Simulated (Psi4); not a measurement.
# PBE0/def2-SVP run of VOF3 (SMILES [O]=[V]([F])([F])[F])

Aim: the vertical singlet–triplet gap of VOF3 at PBE0/def2-SVP, from 2 runs. 

Program for the calculation: Psi4 1.11.

## 1. The structure to begin with

The species is VOF3 (5 atoms), meant as a singlet with charge 0. SMILES: `[O]=[V]([F])([F])[F]`. The shape is that of a PBE0-D4/def2-TZVP optimisation.

Bond lengths: O1–V2 1.541 Å, V2–F3 1.712 Å, V2–F4 1.712 Å, V2–F5 1.712 Å. Angles: O1–V2–F3 108.5°, O1–V2–F4 108.5°, O1–V2–F5 108.5°, F3–V2–F4 110.4°, F3–V2–F5 110.4°, F4–V2–F5 110.4°.

## 2. A single-point energy at PBE0/def2-SVP

Contents of job.dat:

```
memory 1600 MB

molecule mol {
  O      0.574800    -0.876700     1.160600
  V      0.016300    -0.024400     0.004800
  F     -1.387400     0.785400     0.556800
  F     -0.367300    -1.064100    -1.300000
  F      1.213500     1.106100    -0.463600
  units angstrom
  symmetry c1
}

set globals {
  basis def2-SVP
  puream true
  e_convergence 1e-09
  d_convergence 1e-08
  scf_type pk
  dft_radial_points 99
  dft_spherical_points 590
}

result, w = energy('pbe0', return_wfn=True)
```

The run is started by

```bash
psi4 job.dat job.out -n 1
```

job.out:

```text
Psi4 1.11 release

   => Loading Basis Set <=

    Name: DEF2-SVP
    Role: ORBITAL
    Keyword: BASIS

         ---------------------------------------------------------
                                   SCF
                              RKS Reference
                        1 Threads,   1525 MiB Core
         ---------------------------------------------------------

  ==> Geometry <==

    Molecular point group: c1
    Full point group: C1

    Geometry (in Angstrom), charge = 0, multiplicity = 1:

       Center              X                  Y                   Z               Mass
    ------------   -----------------  -----------------  -----------------  -----------------
         O            0.576879108234    -0.880359240250     1.193835765315    15.994914619570
         V            0.018379108234    -0.028059240250     0.038035765315    50.943957040000
         F           -1.385320891766     0.781740759750     0.590035765315    18.998403162730
         F           -0.365220891766    -1.067759240250    -1.266764234685    18.998403162730
         F            1.215579108234     1.102440759750    -0.430364234685    18.998403162730

  Running in c1 symmetry.

  Rotational constants: A =      0.13011  B =      0.13010  C =      0.11220 [cm^-1]
  Rotational constants: A =   3900.59916  B =   3900.36278  C =   3363.54638 [MHz]
  Nuclear repulsion =  344.146384028911825

  Charge       = 0
  Multiplicity = 1
  Electrons    = 58
  Nalpha       = 29
  Nbeta        = 29

  ==> Algorithm <==

  SCF Algorithm Type is PK.
  DIIS enabled.
  MOM disabled.
  Fractional occupation disabled.
  Guess Type is SAD.
  Energy threshold   = 1.00e-09
  Density threshold  = 1.00e-08
  Integral threshold = 1.00e-12

  ==> Primary Basis <==

  Basis Set: DEF2-SVP
    Blend: DEF2-SVP
    Number of shells: 35
    Number of basis functions: 87
    Number of Cartesian functions: 96
    Spherical Harmonics?: true
    Max angular momentum: 3

  ==> DFT Potential <==

   => LibXC <=

    Version 7.1.2

   => Composite Functional: PBE0 <=

    PBE0 Hyb-GGA Exchange-Correlation Functional

    Deriv               =              1
    GGA                 =           TRUE
    Meta                =          FALSE

    Exchange Hybrid     =           TRUE
    MP2 Hybrid          =          FALSE

   => Exchange Functionals <=

    0.7500   Perdew, Burke & Ernzerhof

   => Exact (HF) Exchange <=

    0.2500               HF

   => Correlation Functionals <=

    1.0000   Perdew, Burke & Ernzerhof

   => LibXC Density Thresholds  <==

    XC_HYB_GGA_XC_PBEH:  1.00E-15

   => Molecular Quadrature <=

    Radial Scheme          =       TREUTLER
    Pruning Scheme         =           NONE
    Nuclear Scheme         =       TREUTLER

    Blocking Scheme        =         OCTREE
    BS radius alpha        =              1
    Pruning alpha          =              1
    Radial Points          =             99
    Spherical Points       =            590
    Total Points           =         282784
    Total Blocks           =           2148
    Max Points             =            256
    Max Functions          =             84
    Weights Tolerance      =       1.00E-15

  ==> Integral Setup <==

  Using in-core PK algorithm.
   Calculation information:
      Number of atoms:                   5
      Number of AO shells:              35
      Number of primitives:             77
      Number of atomic orbitals:        96
      Number of basis functions:        87

      Integral cutoff                 1.00e-12
      Number of threads:                 1

  Performing in-core PK
  Using 14657412 doubles for integral storage.
  We computed 169203 shell quartets total.
  Whereas there are 198765 unique shell quartets.

  ==> DiskJK: Disk-Based J/K Matrices <==

    J tasked:                  Yes
    K tasked:                  Yes
    wK tasked:                  No
    Memory [MiB]:              637
    Schwarz Cutoff:          1E-12

  Cached 100.0% of DFT collocation blocks in 0.495 [GiB].

  Minimum eigenvalue in the overlap matrix is 2.3874397831E-02.
  Reciprocal condition number of the overlap matrix is 7.3348883435E-03.
    Using symmetric orthogonalization.

  ==> Pre-Iterations <==

  SCF Guess: Superposition of Atomic Densities via on-the-fly atomic UHF (no occupation information).

   -------------------------
    Irrep   Nso     Nmo
   -------------------------
     A         87      87
   -------------------------
    Total      87      87
   -------------------------

  ==> Iterations <==

                        Total Energy        Delta E     RMS |[F,P]|

   @RKS iter SAD: -1316.89364685438181   -1.31689e+03   0.00000e+00
   @RKS iter   1: -1317.53395067124393   -6.40304e-01   1.22834e-02 DIIS/ADIIS
   @RKS iter   2: -1305.72435805874125    1.18096e+01   6.21465e-02 DIIS/ADIIS
   @RKS iter   3: -1317.27753864090710   -1.15532e+01   1.71389e-02 DIIS/ADIIS
   @RKS iter   4: -1317.88099134770414   -6.03453e-01   5.37067e-03 DIIS/ADIIS
   @RKS iter   5: -1317.94715910339596   -6.61678e-02   1.16239e-03 DIIS/ADIIS
   @RKS iter   6: -1317.94852600437252   -1.36690e-03   1.02246e-03 DIIS/ADIIS
   @RKS iter   7: -1317.95141901069883   -2.89301e-03   8.55450e-05 DIIS
   @RKS iter   8: -1317.95143851803277   -1.95073e-05   1.72681e-05 DIIS
   @RKS iter   9: -1317.95143919045586   -6.72423e-07   8.71647e-06 DIIS
   @RKS iter  10: -1317.95143937429043   -1.83835e-07   3.06461e-06 DIIS
   @RKS iter  11: -1317.95143939990180   -2.56114e-08   4.45738e-07 DIIS
   @RKS iter  12: -1317.95143940051389   -6.12090e-10   9.82114e-08 DIIS
   @RKS iter  13: -1317.95143940054436   -3.04681e-11   1.48763e-08 DIIS
   @RKS iter  14: -1317.95143940054299    1.36424e-12   4.73357e-09 DIIS
  Energy and wave function converged.

  ==> Post-Iterations <==

   Electrons on quadrature grid:
      Ntotal   =   57.9999957755 ; deviation = -4.225e-06

    Orbital Energies [Eh]
    ---------------------

    Doubly Occupied:

       1A   -197.343108     2A    -24.810309     3A    -24.810271
       4A    -24.810258     5A    -22.582735     6A    -19.301531
       7A    -19.060441     8A    -19.060441     9A    -19.053908
      10A     -2.855772    11A     -1.880249    12A     -1.873994
      13A     -1.873990    14A     -1.206452    15A     -1.196964
      16A     -1.196951    17A     -0.984864    18A     -0.534280
      19A     -0.534268    20A     -0.525082    21A     -0.516928
      22A     -0.516925    23A     -0.492619    24A     -0.475136
      25A     -0.475135    26A     -0.459041    27A     -0.442240
      28A     -0.419198    29A     -0.419196

    Virtual:

      30A     -0.152376    31A     -0.152374    32A     -0.098207
      33A     -0.098198    34A     -0.059087    35A      0.003918
      36A      0.161875    37A      0.206446    38A      0.206457
      39A      0.210254    40A      0.683943    41A      0.717026
      42A      0.717039    43A      0.740601    44A      0.740605
      45A      0.989224    46A      1.002154    47A      1.002155
      48A      1.071913    49A      1.164313    50A      1.182953
      51A      1.182955    52A      1.223670    53A      1.243035
      54A      1.243050    55A      1.289446    56A      1.289447
      57A      1.397033    58A      1.627764    59A      1.627792
      60A      1.680313    61A      1.916573    62A      1.916584
      63A      2.013665    64A      2.079350    65A      2.079371
      66A      2.127338    67A      2.288783    68A      2.604738
      69A      2.604739    70A      2.702300    71A      2.925433
      72A      2.925437    73A      3.033183    74A      3.033194
      75A      3.034012    76A      3.062884    77A      3.062894
      78A      3.069043    79A      3.206572    80A      3.206582
      81A      3.222574    82A      3.234331    83A      3.286285
      84A      3.286305    85A      3.330672    86A      3.330700
      87A      3.390713

    Final Occupation by Irrep:
              A
    DOCC [    29 ]
    NA   [    29 ]
    NB   [    29 ]

  @RKS Final Energy: -1317.95143940054299

   => Energetics <=

    Nuclear Repulsion Energy =            344.1463840289118252
    One-Electron Energy =               -2499.4914400096226927
    Two-Electron Energy =                 901.3754515978644122
    DFT Exchange-Correlation Energy =     -63.9818350176967954
    Empirical Dispersion Energy =           0.0000000000000000
    VV10 Nonlocal Energy =                  0.0000000000000000
    Total Energy =                      -1317.9514394005429949

Computation Completed

Properties will be evaluated at   0.000000,   0.000000,   0.000000 [a0]

Properties computed using the SCF density matrix

 Multipole Moments:

 ------------------------------------------------------------------------------------
     Multipole            Electronic (a.u.)      Nuclear  (a.u.)        Total (a.u.)
 ------------------------------------------------------------------------------------

 L = 1.  Multiply by 2.5417464519 to convert [e a0] to [Debye]
 Dipole X            :         -0.4596035            0.4215757           -0.0380278
 Dipole Y            :          0.7013127           -0.6433307            0.0579820
 Dipole Z            :         -0.9512443            0.8724382           -0.0788062
 Magnitude           :                                                    0.1049687

 ------------------------------------------------------------------------------------

	total time  =          8 seconds =       0.13 minutes

    Psi4 run time: 0:00:07.97
```

It took 9 s on 1 thread of Intel Xeon 6975P-C (Granite Rapids), shared host; peak memory 0.84 GiB.

(Part 1 of 2 ends here.)
